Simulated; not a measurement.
# H3Pt27N slab: relaxing the atoms and nudged elastic band

The task, for H3Pt27N slab: 3 runs in a chain (relaxing the atoms and nudged elastic band).

Method: DFT PBE, scalar-relativistic, plane waves, PAW.

### 1 The system as given

Symmetry: P3, No. 143, trigonal system. The conventional cell has a = 8.324 Å, b = 8.324 Å, c = 21.531 Å, α = 90.00°, β = 90.00°, γ = 120.00°. Pt (site symmetry 1) is surrounded by 9 Pt at 2.77 Å. Pt (site symmetry 1) is surrounded by 12 Pt at 2.77 Å. Around Pt (site symmetry 3) lie 9 Pt at 2.77 Å. Pt (site symmetry 1) has 9 Pt at 2.77 Å and 1 H at 3.10 Å as nearest neighbours. Only part of the 13 independent sites is listed.

As a file:

```
CELL_PARAMETERS angstrom
8.32406 0.00000 0.00000
4.16203 7.20885 0.00000
0.00000 0.00000 21.53104
ATOMIC_POSITIONS crystal
Pt 0.11111 0.11111 0.39478
Pt 0.44444 0.11111 0.39478
Pt 0.77778 0.11111 0.39478
Pt 0.11111 0.44444 0.39478
Pt 0.44444 0.44444 0.39478
Pt 0.77778 0.44444 0.39478
Pt 0.11111 0.77778 0.39478
Pt 0.44444 0.77778 0.39478
Pt 0.77778 0.77778 0.39478
Pt 0.88889 0.22222 0.50000
Pt 0.22222 0.22222 0.50000
Pt 0.55556 0.22222 0.50000
Pt 0.88889 0.55556 0.50000
Pt 0.22222 0.55556 0.50000
Pt 0.55556 0.55556 0.50000
Pt 0.88889 0.88889 0.50000
Pt 0.22222 0.88889 0.50000
Pt 0.55556 0.88889 0.50000
Pt 0.00000 0.00000 0.60522
Pt 0.33333 0.00000 0.60522
Pt 0.66667 0.00000 0.60522
Pt 0.00000 0.33333 0.60522
Pt 0.33333 0.33333 0.60522
Pt 0.66667 0.33333 0.60522
Pt 0.00000 0.66667 0.60522
Pt 0.33333 0.66667 0.60522
Pt 0.66667 0.66667 0.60522
N 0.33333 0.33333 0.70508
H 0.44746 0.33333 0.72180
H 0.21921 0.44746 0.72180
H 0.33333 0.21921 0.72180
```

### 2 Relaxing the atoms: H3Pt27N slab, no spin

input.yaml

```yaml
crystal:
  lattice:
    - [8.3240610281, 0.0, 0.0]
    - [4.1620305141, 7.208848313, 0.0]
    - [0.0, 0.0, 21.5310449126]
  atoms:
    - { symbol: Pt, position: [0.1111111111, 0.1111111111, 0.3947787966] }
    - { symbol: Pt, position: [0.4444444444, 0.1111111111, 0.3947787966] }
    - { symbol: Pt, position: [0.7777777778, 0.1111111111, 0.3947787966] }
    - { symbol: Pt, position: [0.1111111111, 0.4444444444, 0.3947787966] }
    - { symbol: Pt, position: [0.4444444444, 0.4444444444, 0.3947787966] }
    - { symbol: Pt, position: [0.7777777778, 0.4444444444, 0.3947787966] }
    - { symbol: Pt, position: [0.1111111111, 0.7777777778, 0.3947787966] }
    - { symbol: Pt, position: [0.4444444444, 0.7777777778, 0.3947787966] }
    - { symbol: Pt, position: [0.7777777778, 0.7777777778, 0.3947787966] }
    - { symbol: Pt, position: [-0.1111111111, 0.2222222222, 0.5] }
    - { symbol: Pt, position: [0.2222222222, 0.2222222222, 0.5] }
    - { symbol: Pt, position: [0.5555555556, 0.2222222222, 0.5] }
    - { symbol: Pt, position: [-0.1111111111, 0.5555555556, 0.5] }
    - { symbol: Pt, position: [0.2222222222, 0.5555555556, 0.5] }
    - { symbol: Pt, position: [0.5555555556, 0.5555555556, 0.5] }
    - { symbol: Pt, position: [-0.1111111111, 0.8888888889, 0.5] }
    - { symbol: Pt, position: [0.2222222222, 0.8888888889, 0.5] }
    - { symbol: Pt, position: [0.5555555556, 0.8888888889, 0.5] }
    - { symbol: Pt, position: [0.0, 0.0, 0.6052212034] }
    - { symbol: Pt, position: [0.3333333333, 0.0, 0.6052212034] }
    - { symbol: Pt, position: [0.6666666667, 0.0, 0.6052212034] }
    - { symbol: Pt, position: [0.0, 0.3333333333, 0.6052212034] }
    - { symbol: Pt, position: [0.3333333333, 0.3333333333, 0.6052212034] }
    - { symbol: Pt, position: [0.6666666667, 0.3333333333, 0.6052212034] }
    - { symbol: Pt, position: [0.0, 0.6666666667, 0.6052212034] }
    - { symbol: Pt, position: [0.3333333333, 0.6666666667, 0.6052212034] }
    - { symbol: Pt, position: [0.6666666667, 0.6666666667, 0.6052212034] }
    - { symbol: "N", position: [0.3333333333, 0.3333333333, 0.7050770167] }
    - { symbol: H, position: [0.4474603198, 0.3333333333, 0.7217970598] }
    - { symbol: H, position: [0.2192060242, 0.4474599971, 0.7217970598] }
    - { symbol: H, position: [0.3333346242, 0.2192057015, 0.7217970598] }
scf:
  occupations: { method: gaussian, width: 0.1 }
output:
  forces: true
  write_density: true
  write_potential: true
  elf: true
  volumetric_format: npy
hamiltonian:
  xc: pbe
kpoints:
  mp_grid: { grid: [3, 3, 1] }
efield:
  axis: 3
  dipole_correction: true
relax:
  f_tol: 0.02
  max_steps: 80
  constraints: [{ sites: [0, 1, 2, 3, 4, 5, 6, 7, 8] }]
```

Launch:

```bash
> dft run input.yaml --threads 8 --pin off --max-ram 24576MiB --backend cpu --events-out ev --progress --plain --runs-dir out
```

Log:

```text
[... 77 lines left out ...]
  atom   2  Pt    -0.00079844     0.04890110     0.18159147
  atom   3  Pt    -0.09759186     0.06093844    -0.12838521
  atom   4  Pt     0.04274882    -0.02375908     0.18159147
  atom   5  Pt    -0.04195038    -0.02514202     0.18159147
  atom   6  Pt    -0.00117586     0.05186104    -0.04942681
  atom   7  Pt    -0.00397831    -0.11498625    -0.12838521
  atom   8  Pt     0.04550091    -0.02491219    -0.04942681
  atom   9  Pt    -0.04432505    -0.02694885    -0.04942681
  atom  10  Pt    -0.00029667     0.00149592    -0.00340272
  atom  11  Pt    -0.00142590    -0.00120012    -0.00482872
  atom  12  Pt     0.00175228    -0.00063481    -0.00482872
  atom  13  Pt    -0.00162355     0.00120263    -0.00317735
  atom  14  Pt    -0.00032638     0.00183492    -0.00482872
  atom  15  Pt     0.00185328     0.00080472    -0.00317735
  atom  16  Pt    -0.00114717    -0.00100488    -0.00340272
  atom  17  Pt     0.00144384    -0.00049104    -0.00340272
  atom  18  Pt    -0.00022973    -0.00200735    -0.00317735
  atom  19  Pt    -0.00000000    -0.00000000    -0.00606754
  atom  20  Pt     0.00160589     0.00672492     0.00406828
  atom  21  Pt    -0.00166556     0.00635970     0.00381713
  atom  22  Pt     0.00634044    -0.00173743     0.00381713
  atom  23  Pt    -0.00000000     0.00000000     0.01164285
  atom  24  Pt    -0.00662690    -0.00197172     0.00406828
  atom  25  Pt     0.00502101    -0.00475320     0.00406828
  atom  26  Pt    -0.00467488    -0.00462227     0.00381713
  atom  27  Pt    -0.00000000    -0.00000000    -0.00481839
  atom  28  N      0.00000000     0.00000000     0.01439710
  atom  29  H      0.00378903     0.00049269    -0.00528723
  atom  30  H     -0.00232120     0.00303505    -0.00528723
  atom  31  H     -0.00146783    -0.00352774    -0.00528723
  max |Σ_I F_I| component: 6.06e-5 eV/Å
--- Band table (eV) ---
[... 3 lines left out ...]
--- Relaxed structure (4 steps of the walk, 4 accepted, 0 SCFs on fresh bases) ---
  F+E_penalty+E_count = -338544.47386731 eV   max|allowed force component| = 1.440e-2 eV/Å
  atoms:
    - { symbol: Pt, position: [0.11111111109999998, 0.11111111110000003, 0.3947787966] }
    - { symbol: Pt, position: [0.4444444444333333, 0.11111111113333336, 0.3947787966] }
    - { symbol: Pt, position: [0.7777777777999999, 0.11111111110000002, 0.3947787966] }
    - { symbol: Pt, position: [0.11111111113333333, 0.44444444443333336, 0.3947787966] }
    - { symbol: Pt, position: [0.4444444444333333, 0.4444444444333334, 0.3947787966] }
    - { symbol: Pt, position: [0.7777777777999998, 0.4444444444, 0.3947787966] }
    - { symbol: Pt, position: [0.11111111109999994, 0.7777777777999999, 0.3947787966] }
    - { symbol: Pt, position: [0.4444444443999999, 0.7777777777999999, 0.3947787966] }
    - { symbol: Pt, position: [0.7777777777999999, 0.7777777777999999, 0.3947787966] }
    - { symbol: Pt, position: [-0.11087298092148332, 0.2217759853239163, 0.5027239930387114] }
    - { symbol: Pt, position: [0.22196452089599167, 0.22197764999065295, 0.5048199292883867] }
    - { symbol: Pt, position: [0.5560578291133554, 0.22196452089599175, 0.5048199292883867] }
    - { symbol: Pt, position: [-0.1112747581473332, 0.5556257887182253, 0.5034676394688339] }
    - { symbol: Pt, position: [0.2219776499906529, 0.5560578291133556, 0.5048199292883867] }
    - { symbol: Pt, position: [0.5556257887182257, 0.5556489694291079, 0.5034676394688339] }
    - { symbol: Pt, position: [-0.11090300440243289, 0.8891270190785167, 0.5027239930387114] }
    - { symbol: Pt, position: [0.22177598532391612, 0.889096995597567, 0.5027239930387114] }
    - { symbol: Pt, position: [0.5556489694291078, 0.8887252418526665, 0.5034676394688339] }
    - { symbol: Pt, position: [-1.603912472163731e-17, 1.7786236084509963e-17, 0.6123858147326154] }
    - { symbol: Pt, position: [0.33348081761758447, -0.0025079081309093173, 0.6121510711742325] }
    - { symbol: Pt, position: [0.6690774992977644, -0.00247283490467484, 0.6120701885837992] }
    - { symbol: Pt, position: [-0.00247283490467487, 0.3333953356069107, 0.6120701885837992] }
    - { symbol: Pt, position: [0.3333333333333335, 0.33333333333333337, 0.6157825263236277] }
    - { symbol: Pt, position: [0.6690270905133251, 0.33348081761758447, 0.6121510711742325] }
    - { symbol: Pt, position: [-0.002507908130909342, 0.6690270905133248, 0.6121510711742325] }
    - { symbol: Pt, position: [0.3333953356069108, 0.6690774992977642, 0.6120701885837992] }
    - { symbol: Pt, position: [0.666666666666667, 0.6666666666666666, 0.6133535194912666] }
    - { symbol: N, position: [0.3333333333333335, 0.33333333333333337, 0.7130889066699444] }
    - { symbol: H, position: [0.44898921097712496, 0.3348491050877887, 0.7283449989819558] }
    - { symbol: H, position: [0.21616168393508645, 0.448989210977125, 0.7283449989819558] }
    - { symbol: H, position: [0.33484910508778865, 0.21616168393508653, 0.7283449989819558] }
```

Wall time 87 s (8 threads of Intel Xeon Platinum 8259CL at 2.50GHz (Skylake/Cascade Lake), shared host); peak memory 5.6 GiB.

Relaxation path:

```csv
step,energy from step 1 (eV/cell),largest force component (eV/Å)
1,0.0000,1.3272
2,-0.4123,0.2122
3,-0.4311,0.0419
4,-0.4319,0.0144
```

Step 1 is the start.

A dipole layer in the vacuum cancels the field that periodic copies would set up if the slab's two faces differ.

Atoms 1, 2, 3, 4, 5, 6, 7, 8, 9 (counted from 1; the input counts from 0) are held at their places.

Density in a lattice plane of the grid's cell (edges 8.32 and 21.53 Å, at 0.333 of the third edge), which holds Pt and N and H.

Values in e/Å³, 12 rows by 6 columns:
```
0.00 0.00 0.00 0.00 0.00 0.00
0.00 0.00 0.00 0.00 0.00 0.00
0.00 0.03 0.64 0.13 0.00 0.00
0.37 0.10 0.78 0.10 0.37 0.09
4.90 0.25 2.97 0.25 4.87 0.28
0.26 2.05 0.26 2.05 0.26 2.07
0.21 1.09 0.21 1.09 0.21 1.09
0.05 0.09 0.05 0.09 0.05 0.09
0.00 0.00 0.00 0.00 0.00 0.00
0.00 0.00 0.00 0.00 0.00 0.00
0.00 0.00 0.00 0.00 0.00 0.00
0.00 0.00 0.00 0.00 0.00 0.00
```
Columns run along the first of these edges and rows up along the second, over one cell in 6 and 12 even steps from the bottom left corner. Atoms in the plane (fractional): Pt at (1.00, 0.61), Pt at (0.33, 0.62), Pt at (0.67, 0.61), N at (0.33, 0.71), H at (0.45, 0.73).

ELF in the same plane.

Ten even steps from '0' (0.00) to '9' (0.96):
```
0000000000
0000000000
0000000000
0000000000
0026890000
1016830101
5324324423
6427626724
2222222222
2342242243
1221121122
2342242243
2222232222
0000000000
0000000000
0000000000
0000000000
0000000000
0000000000
0000000000
```
Columns run along the first of these edges and rows up along the second, over one cell in 10 and 20 even steps from the bottom left corner. Atoms in the plane (fractional): Pt at (1.00, 0.61), Pt at (0.33, 0.62), Pt at (0.67, 0.61), N at (0.33, 0.71), H at (0.45, 0.73).

Both are smooth fields of the valence electrons: close to the nuclei they are not physical.

The highest ELF values outside the cores: 

(Continued in part 2 of 3.)
